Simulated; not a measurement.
# Be4Sb3: from a guess to a relaxed structure

The task: take a trial cell of Be4Sb3 to zero force and stress.

Program: an electronic-structure code. Level of theory: DFT PBE, scalar-relativistic, plane waves, PAW. These are calculated values, not measurements.

### 1 The starting structure

The structure is cubic, space group Im-3m (No. 229). The conventional cell has a = 6.404 Å, b = 6.404 Å, c = 6.404 Å, α = 90.00°, β = 90.00°, γ = 90.00°. Be (site symmetry -3m) is surrounded by 6 Sb at 2.77 Å. Sb (site symmetry 4/mmm) has 8 Be at 2.77 Å as nearest neighbours.

Coordinates:

```
Be Sb
1.0
    -3.20220    3.20220    3.20220
     3.20220   -3.20220    3.20220
     3.20220    3.20220   -3.20220
Be Sb
4 3
Cartesian
  1.6011 1.6011 1.6011
  1.6011 1.6011 -1.6011
  1.6011 -1.6011 1.6011
  -1.6011 1.6011 1.6011
  3.2022 0.0000 0.0000
  0.0000 3.2022 0.0000
  0.0000 0.0000 3.2022
```

The cell is invented: random cell by space group and Wyckoff sites (Im-3m, No. 229). Lengths come from tabulated atomic sizes and are only a guess.

### 2 The guess as it stands, on a coarse mesh

Input file input.yaml:

```yaml
crystal:
  lattice:
    - [-3.20220223, 3.20220223, 3.20220223]
    - [3.20220223, -3.20220223, 3.20220223]
    - [3.20220223, 3.20220223, -3.20220223]
  atoms:
    - { symbol: Be, position: [0.5, 0.5, 0.5] }
    - { symbol: Be, position: [0.0, 0.0, 0.5] }
    - { symbol: Be, position: [0.0, 0.5, 0.0] }
    - { symbol: Be, position: [0.5, 0.0, 0.0] }
    - { symbol: Sb, position: [0.0, 0.5, 0.5] }
    - { symbol: Sb, position: [0.5, 0.0, 0.5] }
    - { symbol: Sb, position: [0.5, 0.5, 0.0] }
basis:
  ecutwfc: 420
kpoints:
  mp_grid: { grid: [4, 4, 4] }
hamiltonian:
  xc: pbe
scf:
  occupations: { method: gaussian, width: 0.1 }
  lower_state_search: "off"
output:
  forces: true
  stress: true
  eigenvalues: true
```

The run is started by

```bash
$ dft run input.yaml --threads 1 --pin off --max-ram 2048MiB --backend cpu --events-out ev --progress --plain --runs-dir out
```

The program printed, shortened:

```text
Warning: RAYON_NUM_THREADS=1 ignored (pool sized by the plan → 1); use --threads N
[...]
Pseudopotentials: kind: paw
Pseudopotential: Be, paw, valence charge 2, recommended cutoff 420 eV (normal), Be.paw
Pseudopotential: Sb, paw, valence charge 15, recommended cutoff 420 eV (normal), Sb.paw
Functional definition: PBE
[...]
Crystal: 7 atoms, lattice volume = 131.343 Å³
Basis set: ecut = 420 eV, 2587 PW (Γ), exchange–correlation on 80×80×80 points (8 copies of the dense FFT grid, shifted against one another)
Bands: 34, of which v1, the nominal top of the filled ones, is band 27 counted from 1 (26 counted from 0)
Symmetry: 48 space group operations
Space group: Im-3m (ITA 229), of the structure as read, at distance tolerance 5.1e-5 Å
k-points: 8 of 64
[...]
SCF iter   1: F=—  HF=-19818.390260 eV  |F-HF|=—  |Δ(HF+E_count)|=         —  Δρ=3.81e-3  dr2=6.54e-2  ethr=1.77e-3  ⟨swp⟩=10.0  Hψ=1397  notcnv=0  defer=1
[...]
SCF iter   8: F=-19818.369954 eV  HF=-19818.369954 eV  |F-HF|=4.99e-9  |Δ(HF+E_count)|=   6.26e-7  Δρ=3.76e-6  dr2=1.28e-8  ethr=1.89e-10  ⟨swp⟩=10.5  Hψ=1136  notcnv=0
[...]
SCF converged after 8 iterations
Free energy (F): -19818.369954 eV
[...]
E sigma→0 (E₀):  -19818.354639 eV
Entropy (-TS):   -0.030631 eV (-4.376 meV/atom)
Fermi energy:    9.201436 eV
[...]
--- Forces (eV/Å), atoms counted from 1 ---
  atom   1  Be    -0.00000000     0.00000000     0.00000000
  atom   2  Be    -0.00000000     0.00000000    -0.00000000
  atom   3  Be    -0.00000000     0.00000000     0.00000000
  atom   4  Be    -0.00000000    -0.00000000    -0.00000000
  atom   5  Sb     0.00000000    -0.00000000     0.00000000
  atom   6  Sb     0.00000000     0.00000000    -0.00000000
  atom   7  Sb     0.00000000    -0.00000000    -0.00000000
[...]
--- Stress (GPa, compression-positive) ---
        0.691839      -0.000000       0.000000
        0.000000       0.691839      -0.000000
        0.000000      -0.000000       0.691839
  P = ⅓ Tr σ = 0.6918 GPa (6.918 kbar)
--- Band table (eV; the first three rows and the last of 8) ---
[...]
```

Wall time 2.1 s (1 thread of Arm Neoverse V2, shared host); peak memory 0.36 GiB.

Read-out: pressure 0.7 GPa, largest force 0.00 eV/Å, gap on this mesh none (metal). A cheap, loose relaxation comes first.

### 3 Coarse relaxation

Changes to input.yaml since step 2:

```diff
@@ -26 +26,6 @@
   eigenvalues: true
+relax:
+  adjacent_minimum: "off"
+  f_tol: 0.04
+  max_steps: 70
+  cell: { stress_tol: 0.4 }
```

The run is started by

```bash
$ dft run input.yaml --threads 1 --pin off --max-ram 2048MiB --backend cpu --events-out ev --progress --plain --runs-dir out
```

The program printed:

```text
Warning: RAYON_NUM_THREADS=1 ignored (pool sized by the plan → 1); use --threads N
Engine: dft, aarch64-unknown-linux-gnu
[... 4 set-up lines as earlier in the session ...]
  parameter kappa = 0.804
  parameter beta = 0.06672455060314922
  exchange = pbe_x(kappa = kappa, mu = beta*pi^2/3)
  correlation = pbe_c(beta = beta)
Crystal: 7 atoms, lattice volume = 131.343 Å³
Basis set: ecut = 420 eV, 2587 PW (Γ), exchange–correlation on 80×80×80 points (8 copies of the dense FFT grid, shifted against one another)
Bands: 34, of which v1, the nominal top of the filled ones, is band 27 counted from 1 (26 counted from 0)
[... 2 set-up lines as earlier in the session ...]
k-points: 8 of 64
Non-local potential: Be, projectors of the file, l = 0: 2, l = 1: 2, l = 2: 1
Non-local potential: Sb, projectors of the file, l = 0: 2, l = 1: 2, l = 2: 2, l = 3: 2
PAW form: soft (Blöchl's): semilocal exchange-correlation on the pseudo side does not see the compensation charge
PAW one-centre angular grid: Be, 110 points (default); XC on 64 Gauss nodes
PAW one-centre angular grid: Sb, 590 points (default); XC on 64 Gauss nodes
Initial density: superposition of atomic densities (neutral atoms: chi_scale 0, normalization atom), corrected by the library's trained network
Initial wavefunctions: pseudopotential atomic-orbital guess
Functional: x = pbe(κ = 0.804, μ = 0.2195149727645171), c = pbe(β = 0.06672455060314922)
SCF iter   1: F=—  HF=-19818.390263 eV  |F-HF|=—  |Δ(HF+E_count)|=         —  Δρ=3.81e-3  dr2=6.54e-2  ethr=1.77e-3  ⟨swp⟩=10.0  Hψ=1397  notcnv=0  defer=1
preconditioner: auto → Kerker (q_TF=auto, 2.345 Å⁻¹)  [metal: Δε(μ)=0.096 eV  Ē_g=7.325 eV  σ=0.100 eV  W_gap=0.43  n_scr=18 (ndim 8)  ℏωp=15.5 eV  f_vac=0.010  D(μ)=4.96/eV (n_scr^D=42)]
SCF iter   2: F=—  HF=-19818.379101 eV  |F-HF|=—  |Δ(HF+E_count)|=   1.12e-2  Δρ=2.57e-3  dr2=3.22e-2  ethr=1.23e-4  ⟨swp⟩=1.0  Hψ=336  notcnv=0  defer=1
SCF iter   3: F=—  HF=-19818.369884 eV  |F-HF|=—  |Δ(HF+E_count)|=   9.22e-3  Δρ=9.10e-4  dr2=2.78e-3  ethr=6.08e-5  ⟨swp⟩=2.0  Hψ=327  notcnv=0  defer=1
SCF iter   4: F=—  HF=-19818.369438 eV  |F-HF|=—  |Δ(HF+E_count)|=   4.46e-4  Δρ=5.15e-4  dr2=6.50e-4  ethr=5.24e-6  ⟨swp⟩=2.5  Hψ=362  notcnv=0  defer=1
SCF iter   5: F=—  HF=-19818.369947 eV  |F-HF|=—  |Δ(HF+E_count)|=   5.09e-4  Δρ=2.47e-4  dr2=5.96e-5  ethr=1.23e-6  ⟨swp⟩=3.0  Hψ=501  notcnv=0  defer=1
SCF iter   6: F=—  HF=-19818.369939 eV  |F-HF|=—  |Δ(HF+E_count)|=   8.02e-6  Δρ=4.21e-5  dr2=3.02e-6  ethr=1.12e-7  ⟨swp⟩=2.1  Hψ=480  notcnv=0  defer=1
SCF iter   7: F=—  HF=-19818.369954 eV  |F-HF|=—  |Δ(HF+E_count)|=   1.47e-5  Δρ=1.78e-5  dr2=3.49e-7  ethr=5.69e-9  ⟨swp⟩=2.4  Hψ=360  notcnv=0  defer=1
SCF iter   8: F=-19818.369954 eV  HF=-19818.369954 eV  |F-HF|=5.01e-9  |Δ(HF+E_count)|=   6.26e-7  Δρ=3.76e-6  dr2=1.28e-8  ethr=1.89e-10  ⟨swp⟩=10.6  Hψ=1138  notcnv=0
SCF 1 converged in 8 iterations: F = -19818.369954 eV  dr2 = 1.28e-8
relax step   1: F+E_penalty+E_count = -19818.36995441 eV  Δ(F+E_penalty+E_count) = +0.000e0 eV  max|allowed force component| = 1.728e-28 eV/Å  Δτ_max = 0.0000 Å  P = +0.692 GPa  Ω = 131.343 Å³  (8 SCF iters, dr2 threshold 1.00e-7 eV, accepted)
Crystal: 7 atoms, lattice volume = 135.182 Å³
Basis set: ecut = 420 eV, 2659 PW (Γ), exchange–correlation on 80×80×80 points (8 copies of the dense FFT grid, shifted against one another)
Initial density: handed on by an earlier stage of this run
Initial wavefunctions: those handed on with the density
iter 1 solved again at ethr=8.83e-6 eV; its pass at ethr=3.10e-3 eV (dr2=4.68e-3 eV) is discarded
SCF iter   1: F=—  HF=-19818.367272 eV  |F-HF|=—  |Δ(HF+E_count)|=         —  Δρ=1.45e-3  dr2=5.36e-3  ethr=8.83e-6  ⟨swp⟩=2.0  Hψ=1471  notcnv=0
preconditioner: auto → LDOS  [insulator: Δε(μ)=0.139 eV  Ē_g=7.177 eV  σ=0.100 eV  W_gap=0.66  n_scr=18 (ndim 8)  ℏωp=15.3 eV  f_vac=0.017  D(μ)=5.16/eV (n_scr^D=42)  ε∞_Penn≈5.6  β→1.0]
SCF iter   2: F=—  HF=-19818.365475 eV  |F-HF|=—  |Δ(HF+E_count)|=   1.80e-3  Δρ=4.24e-4  dr2=3.51e-4  ethr=8.83e-6  ⟨swp⟩=2.0  Hψ=349  notcnv=0
SCF iter   3: F=—  HF=-19818.365479 eV  |F-HF|=—  |Δ(HF+E_count)|=   4.19e-6  Δρ=9.67e-5  dr2=2.41e-5  ethr=6.62e-7  ⟨swp⟩=2.0  Hψ=333  notcnv=0
SCF iter   4: F=—  HF=-19818.365482 eV  |F-HF|=—  |Δ(HF+E_count)|=   2.33e-6  Δρ=2.55e-5  dr2=1.08e-6  ethr=4.54e-8  ⟨swp⟩=2.0  Hψ=368  notcnv=0
SCF iter   5: F=-19818.365481 eV  HF=-19818.365481 eV  |F-HF|=1.74e-8  |Δ(HF+E_count)|=   3.26e-7  Δρ=6.63e-6  dr2=6.96e-8  ethr=1.32e-9  ⟨swp⟩=6.1  Hψ=1093  notcnv=0
SCF 2 converged in 5 iterations: F = -19818.365481 eV  dr2 = 6.96e-8
relax step   2: F+E_penalty+E_count = -19818.36548140 eV  Δ(F+E_penalty+E_count) = +4.473e-3 eV  max|allowed force component| = 1.910e-28 eV/Å  Δτ_max = 0.0000 Å  P = -0.962 GPa  Ω = 135.182 Å³  energy of the carried Pulay correction = -8.136e-4 eV  (5 SCF iters, dr2 threshold 7.00e-7 eV, rejected (line search))
Crystal: 7 atoms, lattice volume = 132.922 Å³
iter 1 solved again at ethr=2.95e-6 eV; its pass at ethr=3.10e-3 eV (dr2=1.56e-3 eV) is discarded
SCF iter   1: F=—  HF=-19818.373541 eV  |F-HF|=—  |Δ(HF+E_count)|=         —  Δρ=8.38e-4  dr2=1.73e-3  ethr=2.95e-6  ⟨swp⟩=2.4  Hψ=1436  notcnv=0
preconditioner: auto → LDOS  [metal: Δε(μ)=0.069 eV  Ē_g=7.236 eV  σ=0.100 eV  W_gap=0.37  n_scr=18 (ndim 8)  ℏωp=15.4 eV  f_vac=0.015  D(μ)=6.09/eV (n_scr^D=54)  β→1.0]
SCF iter   2: F=—  HF=-19818.372959 eV  |F-HF|=—  |Δ(HF+E_count)|=   5.82e-4  Δρ=2.75e-4  dr2=1.45e-4  ethr=2.95e-6  ⟨swp⟩=2.0  Hψ=351  notcnv=0
SCF iter   3: F=—  HF=-19818.372965 eV  |F-HF|=—  |Δ(HF+E_count)|=   5.82e-6  Δρ=6.74e-5  dr2=1.15e-5  ethr=2.74e-7  ⟨swp⟩=2.0  Hψ=340  notcnv=0
SCF iter   4: F=—  HF=-19818.372919 eV  |F-HF|=—  |Δ(HF+E_count)|=   4.63e-5  Δρ=1.65e-5  dr2=3.46e-7  ethr=2.18e-8  ⟨swp⟩=2.1  Hψ=387  notcnv=0
SCF iter   5: F=—  HF=-19818.372923 eV  |F-HF|=—  |Δ(HF+E_count)|=   4.39e-6  Δρ=4.17e-6  dr2=2.55e-8  ethr=6.52e-10  ⟨swp⟩=2.0  Hψ=491  notcnv=0
SCF iter   6: F=—  HF=-19818.372923 eV  |F-HF|=—  |Δ(HF+E_count)|=   2.72e-8  Δρ=1.26e-6  dr2=5.07e-9  ethr=8.45e-12  ⟨swp⟩=5.6  Hψ=956  notcnv=0
SCF iter   7: F=-19818.372923 eV  HF=-19818.372923 eV  |F-HF|=1.82e-11  |Δ(HF+E_count)|=   2.48e-9  Δρ=2.20e-7  dr2=1.06e-10  ethr=8.45e-12  ⟨swp⟩=4.2  Hψ=834  notcnv=0
SCF 3 converged in 7 iterations: F = -19818.372923 eV  dr2 = 1.06e-10
relax step   3: F+E_penalty+E_count = -19818.37292319 eV  Δ(F+E_penalty+E_count) = -2.969e-3 eV  max|allowed force component| = 3.578e-29 eV/Å  Δτ_max = 0.0000 Å  P = -0.014 GPa  Ω = 132.922 Å³  energy of the carried Pulay correction = -3.375e-4 eV  (7 SCF iters, accepted)
Initial wavefunctions: pseudopotential atomic-orbital guess (no wavefunctions were taken with the density)
iter 1 solved again at ethr=3.47e-7 eV; its pass at ethr=3.10e-3 eV (dr2=1.84e-4 eV) is discarded
SCF iter   1: F=—  HF=-19818.373289 eV  |F-HF|=—  |Δ(HF+E_count)|=         —  Δρ=1.04e-5  dr2=2.12e-8  ethr=3.47e-7  ⟨swp⟩=2.9  Hψ=2039  notcnv=0
eigensolver tolerance schedule: the retry pair's looser diagonalisation over-reported the residual by 8655.02 of it (diagonalisation noise at 31.10 of the residual, at the tolerance the schedule requests for it); recorded, not acted on — ethr = c·dr2/N_el stays at c = 1.0e-1
preconditioner: auto → LDOS  [metal: Δε(μ)=0.076 eV  Ē_g=7.241 eV  σ=0.100 eV  W_gap=0.40  n_scr=18 (ndim 8)  ℏωp=15.4 eV  f_vac=0.015  D(μ)=5.92/eV (n_scr^D=54)  β→1.0]
SCF iter   2: F=—  HF=-19818.373243 eV  |F-HF|=—  |Δ(HF+E_count)|=   4.55e-5  Δρ=3.17e-6  dr2=6.61e-9  ethr=4.01e-11  ⟨swp⟩=3.4  Hψ=662  notcnv=0
SCF iter   3: F=-19818.373243 eV  HF=-19818.373243 eV  |F-HF|=4.00e-11  |Δ(HF+E_count)|=   4.17e-9  Δρ=6.31e-7  dr2=4.99e-10  ethr=8.45e-12  ⟨swp⟩=7.9  Hψ=1032  notcnv=0
SCF 4 converged in 3 iterations: F = -19818.373243 eV  dr2 = 4.99e-10
relax step   4: F+E_penalty+E_count = -19818.37324336 eV  Δ(F+E_penalty+E_count) = -3.202e-4 eV  max|allowed force component| = 3.108e-29 eV/Å  Δτ_max = 0.0000 Å  P = -0.015 GPa  Ω = 132.922 Å³  stress off target by 1.54e-2 GPa  SCF on the basis re-selected at this cell (its energy is not comparable with the rows above)  (3 SCF iters)
basis re-selected at this cell: Δ(F+E_penalty+E_count) = -3.202e-4 eV, ΔP = -0.001 GPa vs the last step (what re-selecting the basis moved, of the pressure what is left beyond the Pulay correction that the steps carried, after the strain that the cell walked since its last selection, with what the two solves' SCF thresholds leave and, on support functions, any second-order correction that the steps lacked; it is no measure of the basis error at this ecutwfc). This SCF's stress stands 1.54e-2 GPa from its target on what of the cell is left free (relax.cell.stress_tol is 4.00e-1 GPa) and its largest allowed force component is 3.11e-29 eV/Å (relax.f_tol is 4.00e-2 eV/Å): within both
SCF converged after 3 iterations
Free energy (F): -19818.373243 eV
Harris-Foulkes:  -19818.373243 eV  (|F-HF|=4.00e-11)
Internal energy: -19818.343634 eV  (E = F + TS)
E sigma→0 (E₀):  -19818.358439 eV
Entropy (-TS):   -0.029609 eV (-4.230 meV/atom)
Fermi energy:    9.056188 eV
--- Per-component energies (eV) ---
  E_band       = -518.654883
  E_kinetic    = 688.456355
  E_local      = -5459.892615  (includes V_loc(G=0)·N_el)
  E_nonlocal   = 1107.418540
  E_hartree    = 2500.757614
  E_xc         = -488.376927
  E_vxc        = -364.470532  (∫ρ·V_xc dr)
  E_paw        = -13965.611457  (= ΣΔE_a)
  E_vpaw       = -1491.683189  (= ΣTr[D̂ρ^β])
  E_aug_tail   = -0.000007  (compensation charges beyond the density's cutoff)
  E_ewald      = -4201.095137
  E_smearing   = -0.029609  (= −TS)
  E_closure    = -0.000000  (closes the sum)
  Σ components = -19818.373243   (vs F -19818.373243, Δ=0.00e0)
--- Forces (eV/Å), atoms counted from 1 ---
  atom   1  Be    -0.00000000     0.00000000     0.00000000
  atom   2  Be    -0.00000000     0.00000000    -0.00000000
  atom   3  Be     0.00000000    -0.00000000     0.00000000
  atom   4  Be     0.00000000     0.00000000    -0.00000000
  atom   5  Sb     0.00000000    -0.00000000     0.00000000
  atom   6  Sb     0.00000000    -0.00000000    -0.00000000
  atom   7  Sb     0.00000000     0.00000000     0.00000000
  max |Σ_I F_I| component: 1.28e-28 eV/Å
--- Stress (GPa, compression-positive) ---
       -0.015384       0.000000      -0.000000
       -0.000000      -0.015384      -0.000000
        0.000000       0.000000      -0.015384
  P = ⅓ Tr σ = -0.0154 GPa (-0.154 kbar)
--- Band table (eV; the first three rows and the last of 8) ---
  k-point 0: bands = ["-20.3497", "-20.3497", "-20.3027", "-20.3027", "-20.3027", "-20.2476", "-20.2371", "-20.2371", "-20.2371", "-20.2322", "-20.2322", "-20.2322", "-20.2013", "-20.1904", "-20.1904", "-3.6478", "0.7243", "0.7243", "3.2321", "3.2321", "3.2321", "5.2666", "5.2666", "5.2666", "7.0761", "7.0761", "7.0761", "9.0042", "10.2032", "10.2032", "10.2032", "14.3421", "14.3421", "14.5817"]
  k-point 1: bands = ["-20.3453", "-20.3293", "-20.2998", "-20.2995", "-20.2967", "-20.2414", "-20.2388", "-20.2387", "-20.2383", "-20.2373", "-20.2340", "-20.2337", "-20.2214", "-20.2002", "-20.1919", "-3.2937", "-0.4815", "0.2791", "3.0037", "4.1550", "4.2211", "4.6475", "4.7807", "5.9606", "8.0114", "8.0515", "8.2589", "8.7345", "9.1348", "10.5804", "10.6038", "13.0864", "13.0962", "13.2474"]
  k-point 2: bands = ["-20.3410", "-20.2966", "-20.2960", "-20.2910", "-20.2895", "-20.2603", "-20.2436", "-20.2415", "-20.2415", "-20.2394", "-20.2350", "-20.2343", "-20.2262", "-20.2192", "-20.1926", "-2.5537", "-1.7520", "-0.0284", "2.8171", "3.8344", "4.4809", "5.3408", "6.1333", "6.3058", "6.8113", "8.5803", "9.9248", "10.0935", "10.3967", "10.6757", "10.7208", "11.0807", "11.3331", "11.3619"]
  k-point 7: bands = ["-20.3759", "-20.3016", "-20.3016", "-20.3016", "-20.2873", "-20.2873", "-20.2415", "-20.2415", "-20.2415", "-20.2295", "-20.2295", "-20.2295", "-20.1933", "-20.1932", "-20.1932", "-2.0211", "-2.0211", "1.1046", "1.9243", "1.9243", "1.9243", "7.6002", "7.6002", "7.6002", "8.7093", "8.7093", "8.7093", "8.9822", "10.4129", "12.2657", "12.2657", "12.2657", "13.1719", "13.1719"]
--- Relaxed structure (3 steps of the walk, 2 accepted, 1 SCFs on fresh bases) ---
  F+E_penalty+E_count = -19818.37324336 eV   max|allowed force component| = 3.108e-29 eV/Å   (the final SCF, on the basis selected at the relaxed cell)
  cell:  # Å, volume = 132.9219 Å³
    - [-3.2149845796835184, 3.2149845796835184, 3.2149845796835184]
    - [3.2149845796835184, -3.2149845796835184, 3.2149845796835184]
    - [3.2149845796835184, 3.2149845796835184, -3.2149845796835184]
  atoms:
    - { symbol: Be, position: [0.5, 0.5, 0.5] }
    - { symbol: Be, position: [0.0, 0.0, 0.5] }
    - { symbol: Be, position: [0.0, 0.5, 0.0] }
    - { symbol: Be, position: [0.5, 0.0, 0.0] }
    - { symbol: Sb, position: [1.7296425918201146e-35, 0.5, 0.5] }
    - { symbol: Sb, position: [0.5, 2.5158437699070883e-35, 0.5] }
    - { symbol: Sb, position: [0.5, 0.5, -4.717207068745497e-36] }
```

Run time: 8.4 s. Hardware: 1 thread of Arm Neoverse V2, shared host; peak memory 0.38 GiB.

Step by step:

| step | E - E(step 1) (eV/cell) | largest force component (eV/Å) | pressure (GPa) | volume (Å³) |
| --- | --- | --- | --- | --- |
| 1 | 0.0000 | 0.0000 | 0.69 | 131.34 |
| 2 | 0.0045 | 0.0000 | -0.96 | 135.18 |
| 3 | -0.0030 | 0.0000 | -0.01 | 132.92 |
| 4 | -0.0033 | 0.0000 | -0.02 | 132.92 |

Step 1 is the start. Step 4 repeats the geometry before it on a plane-wave basis chosen anew for that cell, so its energy need not be comparable with the rows above. Step 2 was tried and not accepted.

Lengths and angles in the start's conventional setting:

|  | before | after | change |
| --- | --- | --- | --- |
| a (Å) | 6.404 | 6.430 | +0.4 % |
| b (Å) | 6.404 | 6.430 | +0.4 % |
| c (Å) | 6.404 | 6.430 | +0.4 % |
| volume (Å³/atom) | 18.76 | 18.99 | +1.2 % |
| shortest distance (Å) | 2.773 | 2.784 | +0.4 % |
| space group (0.01 Å) | Im-3m | Im-3m | same |

The run keeps the 48 symmetry operations of the start, so it could not have lowered the symmetry.

(Continued in part 2 of 2.)
